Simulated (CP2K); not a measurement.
**GFN1-xTB run of CH5AlFN (SMILES C[NH][AlH][F])**

What is the energy change on altering one bond length of CH5AlFN at GFN1-xTB? 

Program for the calculation: CP2K 2026.2.

2 further runs of the same task are left out: 2 set aside as unsound or not needed.

### Step 1. The system as given

The species is CH5AlFN (9 atoms), meant as a singlet with charge 0. As SMILES, `C[NH][AlH][F]`. The coordinates come from a PBE0-D4/def2-TZVP relaxation. This is one conformer, not always the lowest.

Bond lengths: C1–N2 1.448 Å, N2–Al3 1.758 Å, Al3–F4 1.652 Å, C1–H5 1.096 Å, C1–H6 1.093 Å, C1–H7 1.096 Å, N2–H8 1.009 Å, Al3–H9 1.571 Å. Some angles: C1–N2–Al3 127.2°, N2–Al3–F4 117.9°, C1–N2–H8 112.3°, Al3–N2–H8 120.5°, N2–C1–H5 112.3°, N2–C1–H6 110.0°, N2–C1–H7 112.3°, N2–Al3–H9 122.1°, F4–Al3–H9 120.1°, H5–C1–H6 107.1°.

### Step 2. Energy and gradient at GFN1-xTB

Input file molecule.xyz:

```xyz
9

C     -0.498500     0.834500    -0.836100
N     -0.009500    -0.442400    -0.359300
Al     0.650300    -0.801700     1.230200
F      1.143100    -2.349500     1.529300
H     -1.557500     0.796500    -1.116400
H     -0.401400     1.589000    -0.050800
H      0.064700     1.198400    -1.703100
H     -0.081000    -1.165900    -1.058800
H      0.778300     0.294800     2.347800
```

Input file mol.inp:

```
&GLOBAL
   PROJECT mol
   RUN_TYPE ENERGY_FORCE
   PRINT_LEVEL MEDIUM
&END

&FORCE_EVAL
   METHOD QS
   &DFT
      # Quickstep
      &QS
         METHOD XTB
         EPS_DEFAULT 1.0E-10
         &XTB
            GFN_TYPE 1
            CHECK_ATOMIC_CHARGES F
         &END
      &END
      # isolated system
      &POISSON
         PERIODIC NONE
         POISSON_SOLVER ANALYTIC
      &END
      # self-consistent field
      &SCF
         SCF_GUESS ATOMIC
         EPS_SCF 1.0E-07
         MAX_SCF 150
         ADDED_MOS 2
         &DIAGONALIZATION
            ALGORITHM STANDARD
         &END
         &MIXING
            METHOD BROYDEN_MIXING
            ALPHA 0.2
            NBUFFER 8
         &END
         &SMEAR ON
            METHOD FERMI_DIRAC
            ELECTRONIC_TEMPERATURE [K] 300
         &END
      &END
      # extra output
      &PRINT
         &MOMENTS
            PERIODIC F
            REFERENCE COM
            MAX_MOMENT 1
         &END
         &MO ON
            ENERGIES T
            OCCUPATION_NUMBERS T
            NDIGITS 6
            &EACH
               QS_SCF 0
            &END
            ADD_LAST NUMERIC
         &END
         &HIRSHFELD OFF
         &END
      &END
   &END
   &SUBSYS
      # vacuum box
      &CELL
         ABC 10.7 11.9 12.1
         PERIODIC NONE
      &END
      &TOPOLOGY
         COORD_FILE_NAME molecule.xyz
         COORD_FILE_FORMAT XYZ
         &CENTER_COORDINATES
         &END
      &END
   &END
   # extra output
   &PRINT
      &FORCES ON
      &END
   &END
&END
```

On the command line:

```sh
$ OMP_NUM_THREADS=1 cp2k.psmp -i mol.inp > mol.out 2>&1
```

Output (excerpt; [...] marks lines left out):

```text
CP2K| version string:                                       CP2K version 2026.2
[...]
 GLOBAL| Method name                                                        CP2K
[...]
 GLOBAL| Run type                                                   ENERGY_FORCE
[...]
                             - Atoms:                                          9
[...]
                             - Spherical basis functions:                     31
[...]
 Number of electrons:                                                         24
[...]
     1 NoMix/Diag. 0.20E+00    0.0     1.07054324       -14.3652552367 -1.44E+01
[...]
    64 Broy./Diag. 0.20E+00    0.0     0.00000005       -14.5009175437  3.55E-08
  *** SCF run converged in    64 steps ***
[...]
  Fermi energy:                                                -0.27449017339839
[...]
 TB_DIPOLE| Moment [Debye]         -0.88181498       2.21938691      -0.91628026
 TB_DIPOLE| Derivative [a.u.]       0.00000000       0.00000000       0.00000000
[...]
 ENERGY| Total FORCE_EVAL ( QS ) energy [hartree]            -14.500917512915217
 FORCES| Atomic forces [hartree/bohr]
 FORCES|   Atom     x               y               z               |f|
 FORCES|      1 -4.60135845E-03  1.14065251E-02 -4.80768454E-03   1.32058754E-02
 FORCES|      2  2.34262756E-03 -1.10557600E-02 -1.18254231E-03   1.13629283E-02
 FORCES|      3  4.73854204E-03  1.16729111E-02  2.13145388E-02   2.47592447E-02
 FORCES|      4 -1.15685953E-03  2.03313473E-03 -1.81239203E-03   2.95917652E-03
 FORCES|      5 -1.13135091E-03 -2.08114458E-03 -5.98464599E-04   2.44321049E-03
 FORCES|      6  5.32191719E-04  1.79914631E-03  2.72615832E-03   3.30939491E-03
 FORCES|      7  1.29690801E-03 -1.47501552E-03 -1.49133164E-03   2.46611258E-03
 FORCES|      8 -2.09018740E-03 -9.47786763E-04 -6.44994236E-03   6.84608937E-03
 FORCES|      9  6.94869676E-05 -1.13520103E-02 -7.69833967E-03   1.37163188E-02
 FORCES| Sum     1.73919581E-16 -3.66026653E-16  1.20563282E-16
 FORCES| Total atomic force                                       4.22799050E-16
[...]
```

It took 0.64 s on 1 thread of Arm Neoverse N1, shared host; peak memory 0.15 GiB.

### Step 3. The distorted shape

Input file molecule.xyz:

```xyz
9

C     -0.449220     0.679721    -0.806190
N      0.039780    -0.597179    -0.329390
Al     0.699580    -0.956479     1.260110
F      1.143100    -2.349500     1.529300
H     -1.508220     0.641721    -1.086490
H     -0.352120     1.434221    -0.020890
H      0.113980     1.043621    -1.673190
H     -0.031720    -1.320679    -1.028890
H      0.827580     0.140021     2.377710
```

Input file mol.inp:

```
&global
   project mol
   run_type ENERGY_FORCE
   print_level MEDIUM
&end

&force_eval
   method Quickstep
   &dft
      &qs
         method XTB
         eps_default 1.0E-10
         &xtb
            gfn_type 1
            check_atomic_charges F
         &end
      &end
      ! no periodic images
      &poisson
         periodic NONE
         poisson_solver ANALYTIC
      &end
      &scf
         scf_guess ATOMIC
         eps_scf 1.0E-07
         max_scf 150
         added_mos 2
         &diagonalization
            algorithm STANDARD
         &end
         &mixing
            method BROYDEN_MIXING
            alpha 0.2
            nbuffer 8
         &end
         &smear ON
            method FERMI_DIRAC
            electronic_temperature [K] 300
         &end
      &end
      &print
         &moments
            periodic F
            reference COM
            max_moment 1
         &end
         &mo ON
            energies T
            occupation_numbers T
            ndigits 6
            &each
               qs_scf 0
            &end
            add_last NUMERIC
         &end
         &hirshfeld OFF
         &end
      &end
   &end
   ! atoms, cell and kinds
   &subsys
      &cell
         abc 10.7 11.8 12.1
         periodic NONE
      &end
      &topology
         coord_file_name molecule.xyz
         coord_file_format XYZ
         &center_coordinates
         &end
      &end
   &end
   &print
      &forces ON
      &end
   &end
&end
```

On the command line:

```sh
$ OMP_NUM_THREADS=1 cp2k.psmp mol.inp > mol.out
```

Output (excerpt; [...] marks lines left out):

```text
CP2K| version string:                                       CP2K version 2026.2
[...]
 GLOBAL| Method name                                                        CP2K
[...]
 GLOBAL| Run type                                                   ENERGY_FORCE
[...]
                             - Atoms:                                          9
[...]
                             - Spherical basis functions:                     31
[...]
 Number of electrons:                                                         24
[...]
     1 NoMix/Diag. 0.20E+00    0.0     1.04692711       -14.3579209399 -1.44E+01
[...]
    75 Broy./Diag. 0.20E+00    0.0     0.00000004       -14.4877716463  1.29E-08
  *** SCF run converged in    75 steps ***
[...]
  Fermi energy:                                                -0.25244809630089
[...]
 TB_DIPOLE| Moment [Debye]         -0.68463178       1.66691144      -0.75018072
 TB_DIPOLE| Derivative [a.u.]       0.00000000       0.00000000       0.00000000
[...]
 ENERGY| Total FORCE_EVAL ( QS ) energy [hartree]            -14.487771627129797
 FORCES| Atomic forces [hartree/bohr]
 FORCES|   Atom     x               y               z               |f|
 FORCES|      1 -4.93160935E-03  1.13811960E-02 -5.74932742E-03   1.36713993E-02
 FORCES|      2  1.69609841E-03 -8.59697086E-03 -1.27879401E-03   8.85550518E-03
 FORCES|      3 -2.56917185E-02  1.09286607E-01  4.25938542E-03   1.12346648E-01
 FORCES|      4  3.12781241E-02 -1.00130239E-01  1.76720595E-02   1.06379921E-01
 FORCES|      5 -1.34774287E-03 -1.89768558E-03 -8.01400568E-04   2.46167916E-03
 FORCES|      6  5.20501794E-04  1.71905814E-03  2.63895087E-03   3.19220061E-03
 FORCES|      7  1.24372035E-03 -1.24997460E-03 -1.75452115E-03   2.48749297E-03
 FORCES|      8 -2.21400811E-03 -9.20214298E-04 -6.77462241E-03   7.18638540E-03
 FORCES|      9 -5.53365838E-04 -9.59177690E-03 -8.21173022E-03   1.26388651E-02
 FORCES| Sum     1.64473470E-16  1.94289029E-16  1.38777878E-16
 FORCES| Total atomic force                                       2.89929385E-16
[...]
```

It took 0.66 s on 1 thread of Arm Neoverse N1, shared host; peak memory 0.15 GiB.

### Step 4. Summary of results

At GFN1-xTB:

| quantity | value |
| --- | --- |
| first shape: total energy | -14.50092 Eh |
| first shape: dipole moment (from atomic charges alone) | 2.56 D |
| first shape: HOMO energy | -10.49 eV |
| first shape: LUMO energy | -6.57 eV |
| first shape: HOMO–LUMO gap | 3.92 eV |
| first shape: dispersion energy | -5.52 kJ/mol |
| first shape: largest force on an atom | 1.273 eV/Å |
| distorted shape: total energy | -14.48777 Eh |
| distorted shape: dipole moment (from atomic charges alone) | 1.95 D |
| distorted shape: HOMO energy | -10.34 eV |
| distorted shape: LUMO energy | -5.97 eV |
| distorted shape: HOMO–LUMO gap | 4.37 eV |
| distorted shape: dispersion energy | -5.56 kJ/mol |
| distorted shape: largest force on an atom | 5.777 eV/Å |
| energy change with the Al3–F4 bond shortened from 1.652 to 1.486 Å | 0.358 eV |

**Reading.** With the Al3–F4 bond shortened from 1.652 to 1.486 Å the energy rises by 0.36 eV (8.2 kcal/mol). The first shape isn't relaxed at this level, so the change isn't measured from a minimum. The largest force (first shape) is 1.27 eV/Å: the shape isn't a stationary point for this species at this level. The dipole (first shape) comes from point charges on the atoms alone, without atomic dipoles, so it is partial. The dipole (distorted shape) comes from point charges on the atoms alone, without atomic dipoles, so it is partial.
